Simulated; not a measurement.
# SrIrO3: the cost of one run

Method: DFT PBE+U (U_eff = 2 eV on Ir 5d), scalar-relativistic, plane waves, PAW.

### 1 Starting point

The structure is tetragonal, space group P4/mmm (No. 123). Conventional cell: a = 3.936 Å, b = 3.936 Å, c = 7.880 Å, α = 90.00°, β = 90.00°, γ = 90.00°. Ir (site symmetry 4mm) has 6 O at 1.97 Å as nearest neighbours. Sr (site symmetry 4/mmm) is surrounded by 12 O at 2.78 to 2.80 Å. Sr (site symmetry 4/mmm) is surrounded by 12 O at 2.77 to 2.78 Å. O (site symmetry 2mm) has 2 Ir at 1.97 Å and 4 Sr at 2.77 to 2.80 Å as nearest neighbours. O (site symmetry 4/mmm) is surrounded by 2 Ir at 1.97 Å and 4 Sr at 2.78 Å.

As a file:

```cif
data_structure
_symmetry_space_group_name_H-M 'P4/mmm'
_symmetry_Int_Tables_number 123
_cell_length_a 3.9362
_cell_length_b 3.9362
_cell_length_c 7.8800
_cell_angle_alpha 90.000
_cell_angle_beta 90.000
_cell_angle_gamma 90.000
_cell_volume 122.09
loop_
_atom_site_label
_atom_site_type_symbol
_atom_site_symmetry_multiplicity
_atom_site_Wyckoff_symbol
_atom_site_fract_x
_atom_site_fract_y
_atom_site_fract_z
_atom_site_occupancy
Ir1 Ir 2 g 0.00000 0.00000 0.25009 1
Sr1 Sr 1 d 0.50000 0.50000 0.50000 1
Sr2 Sr 1 c 0.50000 0.50000 0.00000 1
O1 O 4 i 0.00000 0.50000 0.24800 1
O2 O 1 b 0.00000 0.00000 0.50000 1
O3 O 1 a 0.00000 0.00000 0.00000 1
```

The moments start at Ir 1.00 μB.

### 2 Seeding the open shells on a coarse mesh

Input file input.yaml:

```yaml
crystal:
  lattice:
    - [3.9362, 0.0, 0.0]
    - [0.0, 3.9362, 0.0]
    - [0.0, 0.0, 7.88]
  atoms:
    - { symbol: Ir, position: [0.0, 0.0, 0.25009], spin: 1.0 }
    - { symbol: Ir, position: [0.0, 0.0, 0.74991], spin: 1.0 }
    - { symbol: Sr, position: [0.5, 0.5, 0.5] }
    - { symbol: Sr, position: [0.5, 0.5, 0.0] }
    - { symbol: O, position: [0.0, 0.5, 0.248] }
    - { symbol: O, position: [0.0, 0.5, 0.752] }
    - { symbol: O, position: [0.5, 0.0, 0.248] }
    - { symbol: O, position: [0.5, 0.0, 0.752] }
    - { symbol: O, position: [0.0, 0.0, 0.5] }
    - { symbol: O, position: [0.0, 0.0, 0.0] }
basis:
  ecutwfc: 420
  ecutrho_ratio: 4
kpoints:
  mp_grid: { grid: [4, 4, 2] }
hamiltonian:
  xc: pbe
  hubbard: { sites: [{ species: Ir, l: d, u_eff: 2.0 }] }
scf:
  occupations: { method: gaussian, width: 0.05 }
output:
  forces: true
  stress: true
  eigenvalues: true
  populations: true
  hubbard: { sites: [{ species: Ir, l: d }] }
magnetization:
  spin_polarized: true
```

Launch:

```console
dft run input.yaml --threads 4 --pin off --max-ram 10240MiB --backend cpu --events-out ev --progress --plain --runs-dir out
```

**Question.** How long does this run take on 4 threads of Arm Neoverse V2, shared host, and how much memory does it need?

About 42 s, with a peak of 1.1 GiB.
